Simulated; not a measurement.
**CH4BN: interaction energy of a dimer with the counterpoise correction, by script**

How strongly do two molecules of CH4BN bind, and how much of that is basis error? A script is to give the interaction energy of a dimer with the counterpoise correction; the system is CH4BN.

Computed with the Python package of the program. Level of theory: Hartree-Fock/def2-SVPD.

**1. The structure**

Bond lengths: B1–N2 1.447 Å, N2–C3 1.256 Å, B1–H4 1.151 Å, B1–H5 1.210 Å, C3–H6 1.099 Å, C3–H7 1.109 Å. Angles: B1–N2–C3 121.4°, N2–B1–H4 122.1°, N2–B1–H5 123.9°, H4–B1–H5 114.0°, N2–C3–H6 120.8°, N2–C3–H7 125.1°, H6–C3–H7 114.0°.

No structure file is read: the coordinates are typed or built in the script.

**2. The code**

dimer_ch4bn.py reads:

```python
# -*- coding: utf-8 -*-
"""Interaction energy of two CH4BN molecules, with the counterpoise correction."""

import dft as az

BASIS = "def2-SVPD"
FUNCTIONAL = "hf"

FIRST = [
    ("B", (-0.9732, 0.2404, -0.6315)),
    ("N", (-0.1429, -0.7277, 0.0515)),
    ("C", (0.9177, -0.3879, 0.6313)),
    ("H", (-1.9401, -0.0603, -1.1783)),
    ("H", (-0.7289, 1.4244, -0.6805)),
    ("H", (1.5509, -1.1346, 1.1296)),
    ("H", (1.3168, 0.6457, 0.6777)),
]
SECOND = [
    ("B", (1.3562, 1.4126, -3.7297)),
    ("N", (0.7105, 2.4999, -3.027)),
    ("C", (-0.4943, 2.4317, -2.68)),
    ("H", (2.4556, 1.4683, -4.0653)),
    ("H", (0.8078, 0.3722, -4.0138)),
    ("H", (-0.98, 3.2716, -2.1647)),
    ("H", (-1.1652, 1.5693, -2.8693)),
]

def energy(atoms, ghosts=()):
    molecule = az.Crystal.molecule()
    for symbol, xyz in atoms:
        molecule = molecule.atom(symbol, xyz)
    calc = (
        molecule.calculation()
        .basis(gaussian=BASIS)
        .functional(FUNCTIONAL)
    )
    deck = calc.input()
    if ghosts:
        deck = deck.set(az.key.basis.gaussian.ghost_atoms, [{"symbol": s, "position_ang": list(xyz)} for s, xyz in ghosts])
    return az.Session.from_dict(deck).plan().execute().report["free_energy_ev"]

# monomers in their own basis and in the basis of the dimer
both = energy(FIRST + SECOND)
alone = energy(FIRST) + energy(SECOND)
ghosted = energy(FIRST, SECOND) + energy(SECOND, FIRST)
print(f"dimer {both:.6f} eV")
print(f"interaction, uncorrected   {96.485332 * (both - alone):8.3f} kJ/mol")
print(f"interaction, counterpoise  {96.485332 * (both - ghosted):8.3f} kJ/mol")
print(f"basis-set superposition    {96.485332 * (alone - ghosted):8.3f} kJ/mol")
```

**3. The input behind the calls**

The package turns the script's settings into the engine's input (first run):

```yaml
crystal:
  periodic: [false, false, false]
  atoms:
    - { symbol: B, position_ang: [-0.9732, 0.2404, -0.6315] }
    - { symbol: "N", position_ang: [-0.1429, -0.7277, 0.0515] }
    - { symbol: C, position_ang: [0.9177, -0.3879, 0.6313] }
    - { symbol: H, position_ang: [-1.9401, -0.0603, -1.1783] }
    - { symbol: H, position_ang: [-0.7289, 1.4244, -0.6805] }
    - { symbol: H, position_ang: [1.5509, -1.1346, 1.1296] }
    - { symbol: H, position_ang: [1.3168, 0.6457, 0.6777] }
    - { symbol: B, position_ang: [1.3562, 1.4126, -3.7297] }
    - { symbol: "N", position_ang: [0.7105, 2.4999, -3.027] }
    - { symbol: C, position_ang: [-0.4943, 2.4317, -2.68] }
    - { symbol: H, position_ang: [2.4556, 1.4683, -4.0653] }
    - { symbol: H, position_ang: [0.8078, 0.3722, -4.0138] }
    - { symbol: H, position_ang: [-0.98, 3.2716, -2.1647] }
    - { symbol: H, position_ang: [-1.1652, 1.5693, -2.8693] }
basis:
  gaussian:
    orbitals: def2-SVPD
hamiltonian:
  xc: hf
```

**4. The run**

Started as:

```
$ python dimer_ch4bn.py
```

Output:

```text
dimer -6487.676215 eV
interaction, uncorrected     20.103 kJ/mol
interaction, counterpoise    22.931 kJ/mol
basis-set superposition       2.828 kJ/mol
```

Wall time 8.8 s (1 thread of Intel Xeon Platinum 8259CL at 2.50GHz (Skylake/Cascade Lake), shared host); peak memory 0.38 GiB.

**5. What changed from run to run**

The engine's inputs for some of the other runs:

Run 2, against run 1:

```diff
@@ -11,7 +10,0 @@
-    - { symbol: B, position_ang: [1.3562, 1.4126, -3.7297] }
-    - { symbol: "N", position_ang: [0.7105, 2.4999, -3.027] }
-    - { symbol: C, position_ang: [-0.4943, 2.4317, -2.68] }
-    - { symbol: H, position_ang: [2.4556, 1.4683, -4.0653] }
-    - { symbol: H, position_ang: [0.8078, 0.3722, -4.0138] }
-    - { symbol: H, position_ang: [-0.98, 3.2716, -2.1647] }
-    - { symbol: H, position_ang: [-1.1652, 1.5693, -2.8693] }
```

Run 3, against run 1:

```diff
@@ -4,7 +3,0 @@
-    - { symbol: B, position_ang: [-0.9732, 0.2404, -0.6315] }
-    - { symbol: "N", position_ang: [-0.1429, -0.7277, 0.0515] }
-    - { symbol: C, position_ang: [0.9177, -0.3879, 0.6313] }
-    - { symbol: H, position_ang: [-1.9401, -0.0603, -1.1783] }
-    - { symbol: H, position_ang: [-0.7289, 1.4244, -0.6805] }
-    - { symbol: H, position_ang: [1.5509, -1.1346, 1.1296] }
-    - { symbol: H, position_ang: [1.3168, 0.6457, 0.6777] }
```

Run 5, against run 1:

```diff
@@ -4,7 +3,0 @@
-    - { symbol: B, position_ang: [-0.9732, 0.2404, -0.6315] }
-    - { symbol: "N", position_ang: [-0.1429, -0.7277, 0.0515] }
-    - { symbol: C, position_ang: [0.9177, -0.3879, 0.6313] }
-    - { symbol: H, position_ang: [-1.9401, -0.0603, -1.1783] }
-    - { symbol: H, position_ang: [-0.7289, 1.4244, -0.6805] }
-    - { symbol: H, position_ang: [1.5509, -1.1346, 1.1296] }
-    - { symbol: H, position_ang: [1.3168, 0.6457, 0.6777] }
@@ -20,0 +14,8 @@
+    ghost_atoms:
+      - { symbol: B, position_ang: [-0.9732, 0.2404, -0.6315] }
+      - { symbol: "N", position_ang: [-0.1429, -0.7277, 0.0515] }
+      - { symbol: C, position_ang: [0.9177, -0.3879, 0.6313] }
+      - { symbol: H, position_ang: [-1.9401, -0.0603, -1.1783] }
+      - { symbol: H, position_ang: [-0.7289, 1.4244, -0.6805] }
+      - { symbol: H, position_ang: [1.5509, -1.1346, 1.1296] }
+      - { symbol: H, position_ang: [1.3168, 0.6457, 0.6777] }
```

Lines on the test bed's own set-up are left out of the output.

A comment line of the script is reworded here; the code is as run.

**6. Run by run**

The 5 runs, in the order started:

```tsv
run	system	ghost atoms	energy (eV)	SCF cycles	CPU time (s)
1	C2H8B2N2	not set	-6487.6762	13	2.9
2	CH4BN	not set	-3243.9422	14	0.62
3	CH4BN	not set	-3243.9423	14	0.57
4	CH4BN	a list of 7	-3243.9583	14	1.9
5	CH4BN	a list of 7	-3243.9556	14	1.9
```

Totals carry meaning only in balanced differences at one level of theory.

**7. Results**

```
                        quantity          value
 interaction energy, uncorrected  20.103 kJ/mol
interaction energy, counterpoise  22.931 kJ/mol
                   runs compared              5
```

What this shows: The pair is unbound at this geometry and level. Uncorrected it is 20.103 kJ/mol, with the counterpoise correction 22.931 kJ/mol; the difference, 2.83 kJ/mol, is the superposition error. The pose is repulsive. Notes:
- The dimer is a generated trial pose of unrelaxed monomers, not a minimum, so the figure is no binding energy, and the basis set is small.
- This level lacks the dispersion part of the attraction (electrostatics and induction are there), which can decide the sign where the interaction is weak.
